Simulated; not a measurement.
# CdHOF: a trial structure relaxed, part 3 of 3

Where does CdHOF go from the start given, SrCuSF type (P4/nmm, No. 129)?

DFT PBE, scalar-relativistic, plane waves, PAW. The steps go on from the part before.

### 4 Coarse relaxation (candidate A)

File input.yaml:

```yaml
crystal:
  lattice:
    - [3.5250158827, 0.0, 0.0]
    - [0.0, 3.5250158827, 0.0]
    - [0.0, 0.0, 6.3881387179]
  atoms:
    - { symbol: Cd, position: [0.5, 0.0, 0.2705146212] }
    - { symbol: Cd, position: [0.0, 0.5, 0.7294853788] }
    - { symbol: H, position: [0.5, 0.5, 0.0] }
    - { symbol: H, position: [0.0, 0.0, 0.0] }
    - { symbol: O, position: [0.5, 0.0, 0.9197104186] }
    - { symbol: O, position: [0.0, 0.5, 0.0802895814] }
    - { symbol: F, position: [0.5, 0.5, 0.5] }
    - { symbol: F, position: [0.0, 0.0, 0.5] }
basis:
  ecutwfc: 420
kpoints:
  mp_grid: { grid: [6, 6, 4] }
hamiltonian:
  xc: pbe
scf:
  occupations: { method: gaussian, width: 0.1 }
  lower_state_search: "off"
output:
  forces: true
  stress: true
  eigenvalues: true
relax:
  adjacent_minimum: "off"
  f_tol: 0.04
  max_steps: 70
  cell: { stress_tol: 0.4 }
```

Run with:

```
$ dft run input.yaml --threads 1 --pin off --max-ram 2560MiB --backend cpu --events-out ev --progress --plain --runs-dir out
```

Standard output (excerpt; [...] marks lines left out):

```text
Warning: RAYON_NUM_THREADS=1 ignored (pool sized by the plan → 1); use --threads N
[...]
Pseudopotentials: kind: paw
Pseudopotential: Cd, paw, valence charge 20, recommended cutoff 420 eV (normal), Cd.paw
Pseudopotential: H, paw, valence charge 1, recommended cutoff 420 eV (normal), H.paw
Pseudopotential: O, paw, valence charge 6, recommended cutoff 420 eV (normal), O.paw
Pseudopotential: F, paw, valence charge 7, recommended cutoff 420 eV (normal), F.paw
[...]
  cell:  # Å, volume = 79.3773 Å³
    - [3.5250158827, 0.0, 0.0]
    - [0.0, 3.5250158827, 0.0]
    - [0.0, 0.0, 6.3881387179]
  atoms:
    - { symbol: Cd, position: [0.5, 0.0, 0.2705146212] }
    - { symbol: Cd, position: [0.0, 0.5, 0.7294853788000001] }
    - { symbol: H, position: [0.5, 0.5, 0.0] }
    - { symbol: H, position: [0.0, 0.0, 0.0] }
    - { symbol: O, position: [0.5, 0.0, 0.9197104186000001] }
    - { symbol: O, position: [0.0, 0.5, 0.08028958140000002] }
    - { symbol: F, position: [0.5, 0.5, 0.5] }
    - { symbol: F, position: [0.0, 0.0, 0.5] }
```

It took 11 s on 1 thread of Intel Xeon Platinum 8488C (Sapphire Rapids), shared host; peak memory 0.42 GiB.

The steps of the relaxation:

```csv
step,energy from step 1 (eV/cell),largest force component (eV/Å),pressure (GPa),volume (Å³)
1,0.0000,0.0068,-0.02,79.38
2,0.0000,0.0068,-0.02,79.38
```

Step 1 is the start. Step 2 repeats the geometry before it on a plane-wave basis chosen anew for that cell, so its energy need not be comparable with the rows above.

|  | before | after | change |
| --- | --- | --- | --- |
| a (Å) | 3.525 | 3.525 | 0.0 % |
| b (Å) | 3.525 | 3.525 | 0.0 % |
| c (Å) | 6.388 | 6.388 | 0.0 % |
| volume (Å³/atom) | 9.92 | 9.92 | 0.0 % |
| shortest distance (Å) | 1.836 | 1.836 | 0.0 % |
| space group (0.01 Å) | P4/nmm | P4/nmm | same |

Forces and stress were held to the start's 16 operations: a distortion of lower symmetry was not tested.

### 5 Full relaxation (candidate A)

input.yaml, as its differences from that of step 4:

```diff
@@ -17,3 +17,3 @@
 kpoints:
-  mp_grid: { grid: [6, 6, 4] }
+  mp_grid: { grid: [10, 10, 6] }
 hamiltonian:
@@ -21,4 +21,3 @@
 scf:
-  occupations: { method: gaussian, width: 0.1 }
-  lower_state_search: "off"
+  occupations: { method: gaussian, width: 0.02 }
 output:
@@ -29,4 +28,4 @@
   adjacent_minimum: "off"
-  f_tol: 0.04
-  max_steps: 70
-  cell: { stress_tol: 0.4 }
+  f_tol: 0.01
+  max_steps: 80
+  cell: { stress_tol: 0.05 }
```

Run with:

```
$ dft run input.yaml --threads 1 --pin off --max-ram 2560MiB --backend cpu --events-out ev --progress --plain --runs-dir out
```

Standard output:

```text
Warning: RAYON_NUM_THREADS=1 ignored (pool sized by the plan → 1); use --threads N
Engine: dft, x86_64-unknown-linux-gnu
Pseudopotentials: kind: paw
Pseudopotential: Cd, paw, valence charge 20, recommended cutoff 420 eV (normal), Cd.paw
Pseudopotential: H, paw, valence charge 1, recommended cutoff 420 eV (normal), H.paw
Pseudopotential: O, paw, valence charge 6, recommended cutoff 420 eV (normal), O.paw
Pseudopotential: F, paw, valence charge 7, recommended cutoff 420 eV (normal), F.paw
Functional definition: PBE
  parameter kappa = 0.804
  parameter beta = 0.06672455060314922
  exchange = pbe_x(kappa = kappa, mu = beta*pi^2/3)
  correlation = pbe_c(beta = beta)
Crystal: 8 atoms, lattice volume = 79.377 Å³
Basis set: ecut = 420 eV, 1545 PW (Γ), exchange–correlation on 48×48×90 points (8 copies of the dense FFT grid, shifted against one another)
Bands: 42, of which v1, the nominal top of the filled ones, is band 34 counted from 1 (33 counted from 0)
Symmetry: 16 space group operations
Space group: P4/nmm (ITA 129), of the structure as read, at distance tolerance 4.3e-5 Å
k-points: 84 of 600
Non-local potential: Cd, projectors of the file, l = 0: 3, l = 1: 2, l = 2: 2, l = 3: 1
Non-local potential: H, projectors of the file, l = 0: 2, l = 1: 1
Non-local potential: O, projectors of the file, l = 0: 2, l = 1: 2, l = 2: 1
Non-local potential: F, projectors of the file, l = 0: 2, l = 1: 2, l = 2: 1
PAW form: soft (Blöchl's): semilocal exchange-correlation on the pseudo side does not see the compensation charge
PAW one-centre angular grid: Cd, 590 points (default); XC on 64 Gauss nodes
PAW one-centre angular grid: H, 110 points (default); XC on 64 Gauss nodes
PAW one-centre angular grid: O, 110 points (default); XC on 64 Gauss nodes
PAW one-centre angular grid: F, 110 points (default); XC on 64 Gauss nodes
Initial density: superposition of atomic densities (neutral atoms: chi_scale 0, normalization atom), corrected by the library's trained network
Initial wavefunctions: pseudopotential atomic-orbital guess
Functional: x = pbe(κ = 0.804, μ = 0.2195149727645171), c = pbe(β = 0.06672455060314922)
SCF iter   1: F=—  HF=-19286.873932 eV  |F-HF|=—  |Δ(HF+E_count)|=         —  Δρ=9.54e-3  dr2=7.64e-2  ethr=1.77e-3  ⟨swp⟩=5.7  Hψ=12289  notcnv=0  defer=5
preconditioner: auto → Resta (q_TF=auto, 2.659 Å⁻¹)  ε∞=5.7  [insulator: Δε(μ)=0.457 eV  Ē_g=13.903 eV  σ=0.020 eV  W_gap=1.00  n_scr=28 (ndim 8)  ℏωp=30.1 eV  f_vac=0.028  D(μ)=0.00/eV (n_scr^D=0)  ε∞_Penn≈5.7]
SCF iter   2: F=—  HF=-19286.862399 eV  |F-HF|=—  |Δ(HF+E_count)|=   1.15e-2  Δρ=4.11e-3  dr2=5.77e-3  ethr=1.12e-4  ⟨swp⟩=2.0  Hψ=5835  notcnv=0  defer=294
SCF iter   3: F=—  HF=-19286.862065 eV  |F-HF|=—  |Δ(HF+E_count)|=   3.34e-4  Δρ=1.78e-3  dr2=1.76e-3  ethr=8.49e-6  ⟨swp⟩=2.0  Hψ=5601  notcnv=0  defer=294
SCF iter   4: F=—  HF=-19286.862073 eV  |F-HF|=—  |Δ(HF+E_count)|=   7.76e-6  Δρ=4.23e-4  dr2=1.51e-4  ethr=2.59e-6  ⟨swp⟩=2.0  Hψ=3595  notcnv=0  defer=294
SCF iter   5: F=—  HF=-19286.862070 eV  |F-HF|=—  |Δ(HF+E_count)|=   2.61e-6  Δρ=1.05e-4  dr2=7.76e-6  ethr=2.23e-7  ⟨swp⟩=2.6  Hψ=5011  notcnv=0  defer=294
SCF iter   6: F=—  HF=-19286.862050 eV  |F-HF|=—  |Δ(HF+E_count)|=   2.00e-5  Δρ=2.45e-5  dr2=4.25e-7  ethr=1.14e-8  ⟨swp⟩=2.0  Hψ=5719  notcnv=0  defer=294
SCF iter   7: F=-19286.862050 eV  HF=-19286.862050 eV  |F-HF|=1.25e-8  |Δ(HF+E_count)|=   3.36e-7  Δρ=6.16e-6  dr2=2.69e-8  ethr=1.47e-10  ⟨swp⟩=8.0  Hψ=14380  notcnv=0
SCF 1 converged in 7 iterations: F = -19286.862050 eV  dr2 = 2.69e-8
relax step   1: F+E_penalty+E_count = -19286.86205041 eV  Δ(F+E_penalty+E_count) = +0.000e0 eV  max|allowed force component| = 3.141e-3 eV/Å  Δτ_max = 0.0000 Å  P = -0.009 GPa  Ω = 79.377 Å³  (7 SCF iters, dr2 threshold 1.00e-7 eV, accepted)
Crystal: 8 atoms, lattice volume = 79.387 Å³
Initial density: handed on by an earlier stage of this run
Initial wavefunctions: those handed on with the density
iter 1 solved again at ethr=1.97e-8 eV; its pass at ethr=3.10e-3 eV (dr2=1.34e-5 eV) is discarded
SCF iter   1: F=—  HF=-19286.862031 eV  |F-HF|=—  |Δ(HF+E_count)|=         —  Δρ=1.91e-4  dr2=1.55e-5  ethr=1.97e-8  ⟨swp⟩=2.4  Hψ=14744  notcnv=0
preconditioner: auto → Resta (q_TF=auto, 2.659 Å⁻¹)  ε∞=5.7  [insulator: Δε(μ)=0.348 eV  Ē_g=13.922 eV  σ=0.020 eV  W_gap=1.00  n_scr=28 (ndim 8)  ℏωp=30.1 eV  f_vac=0.028  D(μ)=0.00/eV (n_scr^D=0)  ε∞_Penn≈5.7]
SCF iter   2: F=—  HF=-19286.862007 eV  |F-HF|=—  |Δ(HF+E_count)|=   2.42e-5  Δρ=8.55e-5  dr2=2.83e-6  ethr=1.97e-8  ⟨swp⟩=2.0  Hψ=5544  notcnv=0
SCF iter   3: F=—  HF=-19286.862019 eV  |F-HF|=—  |Δ(HF+E_count)|=   1.18e-5  Δρ=3.67e-5  dr2=4.84e-7  ethr=4.16e-9  ⟨swp⟩=2.0  Hψ=5115  notcnv=0
SCF iter   4: F=—  HF=-19286.862019 eV  |F-HF|=—  |Δ(HF+E_count)|=   1.23e-8  Δρ=7.87e-6  dr2=3.66e-8  ethr=7.11e-10  ⟨swp⟩=2.1  Hψ=5501  notcnv=0
SCF iter   5: F=—  HF=-19286.862019 eV  |F-HF|=—  |Δ(HF+E_count)|=   1.23e-8  Δρ=5.19e-6  dr2=1.24e-8  ethr=1.61e-11  ⟨swp⟩=4.0  Hψ=11391  notcnv=0
SCF iter   6: F=-19286.862019 eV  HF=-19286.862019 eV  |F-HF|=2.69e-10  |Δ(HF+E_count)|=   1.71e-9  Δρ=1.06e-6  dr2=1.12e-9  ethr=1.61e-11  ⟨swp⟩=4.0  Hψ=9702  notcnv=0
SCF 2 converged in 6 iterations: F = -19286.862019 eV  dr2 = 1.12e-9
relax step   2: F+E_penalty+E_count = -19286.86201861 eV  Δ(F+E_penalty+E_count) = +3.180e-5 eV  max|allowed force component| = 6.343e-3 eV/Å  Δτ_max = 0.0017 Å  P = -0.007 GPa  Ω = 79.387 Å³  energy of the carried Pulay correction = -4.086e-5 eV  (6 SCF iters, dr2 threshold 1.10e-8 eV, accepted)
Initial wavefunctions: pseudopotential atomic-orbital guess (no wavefunctions were taken with the density)
iter 1 solved again at ethr=6.86e-8 eV; its pass at ethr=3.10e-3 eV (dr2=4.67e-5 eV) is discarded
SCF iter   1: F=—  HF=-19286.862125 eV  |F-HF|=—  |Δ(HF+E_count)|=         —  Δρ=2.19e-5  dr2=3.01e-8  ethr=6.86e-8  ⟨swp⟩=3.1  Hψ=21583  notcnv=0
preconditioner: auto → Resta (q_TF=auto, 2.659 Å⁻¹)  ε∞=5.7  [insulator: Δε(μ)=0.347 eV  Ē_g=13.922 eV  σ=0.020 eV  W_gap=1.00  n_scr=28 (ndim 8)  ℏωp=30.1 eV  f_vac=0.028  D(μ)=0.00/eV (n_scr^D=0)  ε∞_Penn≈5.7]
SCF iter   2: F=—  HF=-19286.862124 eV  |F-HF|=—  |Δ(HF+E_count)|=   7.93e-7  Δρ=1.13e-5  dr2=1.50e-8  ethr=4.43e-11  ⟨swp⟩=3.0  Hψ=7391  notcnv=0
SCF iter   3: F=—  HF=-19286.862124 eV  |F-HF|=—  |Δ(HF+E_count)|=   4.87e-7  Δρ=6.87e-6  dr2=2.52e-9  ethr=2.20e-11  ⟨swp⟩=2.0  Hψ=4048  notcnv=0
SCF iter   4: F=—  HF=-19286.862125 eV  |F-HF|=—  |Δ(HF+E_count)|=   3.18e-7  Δρ=9.29e-7  dr2=2.35e-10  ethr=3.71e-12  ⟨swp⟩=2.0  Hψ=5678  notcnv=0
SCF iter   5: F=-19286.862125 eV  HF=-19286.862125 eV  |F-HF|=9.82e-11  |Δ(HF+E_count)|=   3.90e-9  Δρ=3.22e-7  dr2=5.17e-11  ethr=1.00e-12  ⟨swp⟩=4.0  Hψ=11407  notcnv=0
SCF 3 converged in 5 iterations: F = -19286.862125 eV  dr2 = 5.17e-11
relax step   3: F+E_penalty+E_count = -19286.86212455 eV  Δ(F+E_penalty+E_count) = -1.059e-4 eV  max|allowed force component| = 6.363e-3 eV/Å  Δτ_max = 0.0000 Å  P = -0.006 GPa  Ω = 79.387 Å³  stress off target by 1.42e-2 GPa  SCF on the basis re-selected at this cell (its energy is not comparable with the rows above)  (5 SCF iters)
basis re-selected at this cell: Δ(F+E_penalty+E_count) = -1.059e-4 eV, ΔP = +0.001 GPa vs the last step (what re-selecting the basis moved, of the pressure what is left beyond the Pulay correction that the steps carried, after the strain that the cell walked since its last selection, with what the two solves' SCF thresholds leave and, on support functions, any second-order correction that the steps lacked; it is no measure of the basis error at this ecutwfc). This SCF's stress stands 1.42e-2 GPa from its target on what of the cell is left free (relax.cell.stress_tol is 5.00e-2 GPa) and its largest allowed force component is 6.36e-3 eV/Å (relax.f_tol is 1.00e-2 eV/Å): within both
SCF converged after 5 iterations
Free energy (F): -19286.862125 eV
Harris-Foulkes:  -19286.862125 eV  (|F-HF|=9.82e-11)
Internal energy: -19286.862125 eV  (E = F + TS)
E sigma→0 (E₀):  -19286.862125 eV
Fermi energy:    8.754562 eV
--- Per-component energies (eV) ---
  E_band       = -897.342649
  E_kinetic    = 1788.360017
  E_local      = -7915.714895  (includes V_loc(G=0)·N_el)
  E_nonlocal   = 318.141536
  E_hartree    = 3527.760136
  E_xc         = -673.413659
  E_vxc        = -852.749292  (∫ρ·V_xc dr)
  E_paw        = -8887.845797  (= ΣΔE_a)
  E_vpaw       = -1290.907776  (= ΣTr[D̂ρ^β])
  E_aug_tail   = 0.007541  (compensation charges beyond the density's cutoff)
  E_ewald      = -7444.157005
  E_smearing   = -0.000000  (= −TS)
  E_closure    = 0.000000  (closes the sum)
  Σ components = -19286.862125   (vs F -19286.862125, Δ=0.00e0)
--- Forces (eV/Å), atoms counted from 1 ---
  atom   1  Cd     0.00000000     0.00000000    -0.00466973
  atom   2  Cd     0.00000000     0.00000000     0.00466973
  atom   3  H      0.00000000     0.00000000     0.00000000
  atom   4  H      0.00000000     0.00000000    -0.00000000
  atom   5  O      0.00000000     0.00000000    -0.00636282
  atom   6  O      0.00000000     0.00000000     0.00636282
  atom   7  F      0.00000000     0.00000000     0.00000000
  atom   8  F      0.00000000     0.00000000    -0.00000000
  max |Σ_I F_I| component: 2.08e-17 eV/Å
--- Stress (GPa, compression-positive) ---
       -0.001596       0.000000       0.000000
        0.000000      -0.001596       0.000000
        0.000000       0.000000      -0.014234
  P = ⅓ Tr σ = -0.0058 GPa (-0.058 kbar)
--- Band table (eV; the first three rows and the last of 84) ---
  k-point 0: bands = ["-91.6724", "-91.6724", "-52.8042", "-52.8042", "-52.8038", "-52.8038", "-52.7037", "-52.7020", "-13.8958", "-12.7300", "-8.6322", "-6.7631", "1.4108", "1.4856", "1.4856", "1.9805", "2.0934", "2.1072", "2.2891", "2.2891", "2.4198", "2.4606", "3.1571", "4.9289", "4.9289", "6.4662", "6.5979", "6.6473", "6.8746", "6.8746", "6.8952", "6.8952", "8.4789", "8.4789", "8.9274", "9.3158", "13.2002", "14.0723", "19.8167", "19.8167", "20.3472", "20.5922"]
  k-point 1: bands = ["-91.6724", "-91.6724", "-52.8042", "-52.8042", "-52.8038", "-52.8038", "-52.7036", "-52.7021", "-13.8952", "-12.7299", "-8.6357", "-6.7609", "1.3901", "1.5065", "1.5065", "1.8074", "2.1199", "2.2439", "2.2439", "2.2636", "2.4216", "2.4587", "3.2839", "5.0145", "5.0145", "6.2301", "6.4590", "6.7032", "6.7124", "6.7124", "6.9809", "6.9809", "8.4849", "8.4849", "9.2172", "9.3163", "12.9484", "14.3943", "19.5200", "19.9475", "19.9475", "20.4340"]
  k-point 2: bands = ["-91.6724", "-91.6724", "-52.8041", "-52.8041", "-52.8038", "-52.8038", "-52.7035", "-52.7022", "-13.8942", "-12.7299", "-8.6425", "-6.7564", "1.3526", "1.5560", "1.5560", "1.6510", "2.1487", "2.1487", "2.1690", "2.3740", "2.4260", "2.4543", "3.6169", "5.2089", "5.2089", "5.6194", "6.4451", "6.4919", "6.4919", "6.7247", "7.0243", "7.0243", "8.4964", "8.4964", "9.3179", "9.7211", "12.5856", "14.9425", "18.4023", "20.3083", "20.3083", "20.3099"]
  k-point 83: bands = ["-91.6722", "-91.6722", "-52.8077", "-52.8077", "-52.8072", "-52.8072", "-52.7022", "-52.7022", "-13.2708", "-13.2708", "-7.3610", "-7.3610", "1.1564", "1.1564", "1.4508", "1.4508", "2.4170", "2.4170", "2.5066", "2.5066", "2.5516", "2.5516", "3.1312", "3.1312", "3.8049", "3.8049", "5.9613", "5.9613", "7.1458", "7.1458", "7.2887", "7.2887", "8.2531", "8.2531", "14.2874", "14.2874", "14.7738", "14.7738", "15.5929", "15.5929", "19.0596", "19.0596"]
--- Relaxed structure (2 steps of the walk, 2 accepted, 1 SCFs on fresh bases) ---
  F+E_penalty+E_count = -19286.86212455 eV   max|allowed force component| = 6.363e-3 eV/Å   (the final SCF, on the basis selected at the relaxed cell)
  cell:  # Å, volume = 79.3874 Å³
    - [3.523882478227839, 9.873006348628634e-36, 0.0]
    - [9.873006348628634e-36, 3.523882478227839, 0.0]
    - [0.0, 0.0, 6.393058799325185]
  atoms:
    - { symbol: Cd, position: [0.5, -1.667360360830228e-39, 0.2705685864387855] }
    - { symbol: Cd, position: [8.670273876317904e-38, 0.5, 0.7294314135612147] }
    - { symbol: H, position: [0.5, 0.5, 9.044559124822928e-35] }
    - { symbol: H, position: [-1.2671938742310771e-37, -1.6673603608303645e-39, 9.044559124822928e-35] }
    - { symbol: O, position: [0.5, -1.5006243247473222e-38, 0.9199827007591412] }
    - { symbol: O, position: [-1.2671938742310752e-37, 0.5, 0.08001729924085889] }
    - { symbol: F, position: [0.5, 0.5, 0.5] }
    - { symbol: F, position: [1.934138018563223e-37, -1.6673603608303645e-39, 0.5] }
```

Wall time 32 s (1 thread of Intel Xeon Platinum 8488C (Sapphire Rapids), shared host); peak memory 0.56 GiB.

Step by step:

| step | energy from step 1 (eV/cell) | largest force component (eV/Å) | pressure (GPa) | volume (Å³) |
| --- | --- | --- | --- | --- |
| 1 | 0.0000 | 0.0031 | -0.01 | 79.38 |
| 2 | 0.0000 | 0.0063 | -0.01 | 79.39 |
| 3 | -0.0001 | 0.0064 | -0.01 | 79.39 |

Step 1 is the start. Step 3 repeats the geometry before it on a plane-wave basis chosen anew for that cell, so its energy need not be comparable with the rows above.

|  | before | after | change |
| --- | --- | --- | --- |
| a (Å) | 3.525 | 3.524 | 0.0 % |
| b (Å) | 3.525 | 3.524 | 0.0 % |
| c (Å) | 6.388 | 6.393 | +0.1 % |
| volume (Å³/atom) | 9.92 | 9.92 | 0.0 % |
| shortest distance (Å) | 1.836 | 1.835 | -0.1 % |
| space group (0.01 Å) | P4/nmm | P4/nmm | same |

The run keeps the 16 symmetry operations of the start, so it could not have lowered the symmetry.

### 6 What came out

The summary covers parts 1 to 3.

Formation energies count from the elements, computed with the same settings in runs not shown here.

Rows marked E are candidates relaxed earlier by the same steps.

```
candidate                          start  space group at the end  atoms  volume (Å³/atom)  energy above the lowest (meV/atom)  gap on the mesh (eV)  formation energy (eV/atom)
       E2  LaCuSO type (P4/nmm, No. 129)                  P4/nmm      8             12.46                                 0.0                  1.74                      -1.433
       E1   CaGaSiH type (P3m1, No. 156)                    P3m1      4             15.21                               331.5                  0.56                      -1.101
        A  SrCuSF type (P4/nmm, No. 129)                  P4/nmm      8              9.92                               796.5                  0.35                      -0.636
```

What this shows: The lowest is E2, in P4/nmm; E1 follows 331 meV/atom higher. The ranking holds among these candidates alone. With -1.43 eV/atom the lowest lies under the elements, which doesn't yet make it stable against other compounds of them.

The gaps are Kohn-Sham values of a semilocal functional, not quasiparticle or optical gaps. Such gaps usually fall short of the measured ones.
